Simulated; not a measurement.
# CH3NSi: interaction energy of a dimer with the counterpoise correction, by script

How strongly do two molecules of CH3NSi bind, and how much of that is basis error? The task is the interaction energy of a dimer with the counterpoise correction, for CH3NSi.

All numbers are computed with the Python package of the program. Level of theory: B3LYP+D4/cc-pVDZ.

### Step 1. Starting point

Bond lengths: N1–C2 1.224 Å, C2–Si3 1.896 Å, Si3–H4 1.396 Å, Si3–H5 1.509 Å, Si3–H6 1.497 Å. Angles: N1–C2–Si3 179.0°, C2–Si3–H4 111.7°, C2–Si3–H5 109.9°, C2–Si3–H6 110.9°, H4–Si3–H5 106.4°, H4–Si3–H6 110.7°, H5–Si3–H6 107.0°.

The script holds or builds the structure itself.

### Step 2. Script

ch3nsi_dimer.py reads:

```python
import dft as az

FIRST = [
    ("N", (1.1562, -1.9773, 1.1091)),
    ("C", (0.5805, -1.0317, 0.5865)),
    ("Si", (-0.2928, 0.4296, -0.2486)),
    ("H", (-1.3771, 0.01, -1.022)),
    ("H", (0.6583, 1.1265, -1.19)),
    ("H", (-0.725, 1.4431, 0.765)),
]
SECOND = [
    ("N", (1.6345, -1.8239, -1.655)),
    ("C", (1.1396, -2.9436, -1.6585)),
    ("Si", (0.3782, -4.6797, -1.6953)),
    ("H", (1.3455, -5.6719, -1.5225)),
    ("H", (-0.2576, -4.9334, -3.0399)),
    ("H", (-0.704, -4.8097, -0.669)),
]

def energy(atoms, ghosts=()):
    molecule = az.Crystal.molecule()
    for symbol, xyz in atoms:
        molecule = molecule.atom(symbol, xyz)
    calc = (
        molecule.calculation()
        .basis(gaussian="cc-pVDZ")
        .functional("b3lyp", dispersion="d4")
    )
    deck = calc.input()
    if ghosts:
        deck = deck.set(az.key.basis.gaussian.ghost_atoms, [{"symbol": s, "position_ang": list(xyz)} for s, xyz in ghosts])
    return az.Session.from_dict(deck).plan().execute().report["free_energy_ev"]


def main() -> None:
    both = energy(FIRST + SECOND)
    alone = energy(FIRST) + energy(SECOND)
    ghosted = energy(FIRST, SECOND) + energy(SECOND, FIRST)
    print(f"dimer {both:.6f} eV")
    print(f"interaction, uncorrected   {(both - alone):8.3f} eV")
    print(f"interaction, counterpoise  {(both - ghosted):8.3f} eV")
    print(f"basis-set superposition    {(alone - ghosted):8.3f} eV")


if __name__ == "__main__":
    main()
```

### Step 3. The calls as engine input

The package turns the script's settings into the engine's input (first run):

```yaml
crystal:
  periodic: [false, false, false]
  atoms:
    - { symbol: "N", position_ang: [1.1562, -1.9773, 1.1091] }
    - { symbol: C, position_ang: [0.5805, -1.0317, 0.5865] }
    - { symbol: Si, position_ang: [-0.2928, 0.4296, -0.2486] }
    - { symbol: H, position_ang: [-1.3771, 0.01, -1.022] }
    - { symbol: H, position_ang: [0.6583, 1.1265, -1.19] }
    - { symbol: H, position_ang: [-0.725, 1.4431, 0.765] }
    - { symbol: "N", position_ang: [1.6345, -1.8239, -1.655] }
    - { symbol: C, position_ang: [1.1396, -2.9436, -1.6585] }
    - { symbol: Si, position_ang: [0.3782, -4.6797, -1.6953] }
    - { symbol: H, position_ang: [1.3455, -5.6719, -1.5225] }
    - { symbol: H, position_ang: [-0.2576, -4.9334, -3.0399] }
    - { symbol: H, position_ang: [-0.704, -4.8097, -0.669] }
basis:
  gaussian:
    orbitals: cc-pVDZ
hamiltonian:
  xc: b3lyp
  dispersion: d4
```

### Step 4. Running it

Launch:

```console
> python ch3nsi_dimer.py
```

Output:

```text
dimer -20906.313028 eV
interaction, uncorrected      0.110 eV
interaction, counterpoise     0.191 eV
basis-set superposition       0.081 eV
```

It took 15 s on 1 thread of Arm Neoverse V1, shared host; peak memory 0.32 GiB.

### Step 5. What changed from run to run

The engine's inputs for some of the other runs:

Run 2, against run 1:

```diff
@@ -10,6 +9,0 @@
-    - { symbol: "N", position_ang: [1.6345, -1.8239, -1.655] }
-    - { symbol: C, position_ang: [1.1396, -2.9436, -1.6585] }
-    - { symbol: Si, position_ang: [0.3782, -4.6797, -1.6953] }
-    - { symbol: H, position_ang: [1.3455, -5.6719, -1.5225] }
-    - { symbol: H, position_ang: [-0.2576, -4.9334, -3.0399] }
-    - { symbol: H, position_ang: [-0.704, -4.8097, -0.669] }
```

Run 3, against run 1:

```diff
@@ -4,6 +3,0 @@
-    - { symbol: "N", position_ang: [1.1562, -1.9773, 1.1091] }
-    - { symbol: C, position_ang: [0.5805, -1.0317, 0.5865] }
-    - { symbol: Si, position_ang: [-0.2928, 0.4296, -0.2486] }
-    - { symbol: H, position_ang: [-1.3771, 0.01, -1.022] }
-    - { symbol: H, position_ang: [0.6583, 1.1265, -1.19] }
-    - { symbol: H, position_ang: [-0.725, 1.4431, 0.765] }
```

Run 5, against run 1:

```diff
@@ -4,6 +3,0 @@
-    - { symbol: "N", position_ang: [1.1562, -1.9773, 1.1091] }
-    - { symbol: C, position_ang: [0.5805, -1.0317, 0.5865] }
-    - { symbol: Si, position_ang: [-0.2928, 0.4296, -0.2486] }
-    - { symbol: H, position_ang: [-1.3771, 0.01, -1.022] }
-    - { symbol: H, position_ang: [0.6583, 1.1265, -1.19] }
-    - { symbol: H, position_ang: [-0.725, 1.4431, 0.765] }
@@ -18,0 +13,7 @@
+    ghost_atoms:
+      - { symbol: "N", position_ang: [1.1562, -1.9773, 1.1091] }
+      - { symbol: C, position_ang: [0.5805, -1.0317, 0.5865] }
+      - { symbol: Si, position_ang: [-0.2928, 0.4296, -0.2486] }
+      - { symbol: H, position_ang: [-1.3771, 0.01, -1.022] }
+      - { symbol: H, position_ang: [0.6583, 1.1265, -1.19] }
+      - { symbol: H, position_ang: [-0.725, 1.4431, 0.765] }
```

### Step 6. Run by run

From the records of these 5 runs:

```
run     system  ghost atoms  energy (eV)  SCF cycles  CPU time (s)
  1  C2H6N2Si2      not set  -20906.3130          18           5.5
  2     CH3NSi      not set  -10453.2113          15           1.1
  3     CH3NSi      not set  -10453.2115          15           1.1
  4     CH3NSi  a list of 6  -10453.2424          14           3.3
  5     CH3NSi  a list of 6  -10453.2612          14           3.3
```

Totals carry meaning only in balanced differences at one level of theory.

### Step 7. Summary of results

```
                        quantity     value
 interaction energy, uncorrected  0.110 eV
interaction energy, counterpoise  0.191 eV
                   runs compared         5
```

In words: The pair is unbound at this geometry and level. Uncorrected it is 0.110 eV, with the counterpoise correction 0.191 eV; the difference, 0.081 eV, is the superposition error. In this basis both values are repulsive. Caveats:
- The dimer is a generated trial pose of unrelaxed monomers, not a minimum, so the figure is no binding energy, and the basis set is small.
- b3lyp holds the VWN-RPA fit, as in Gaussian; the form of ORCA and Turbomole is b3lyp5.
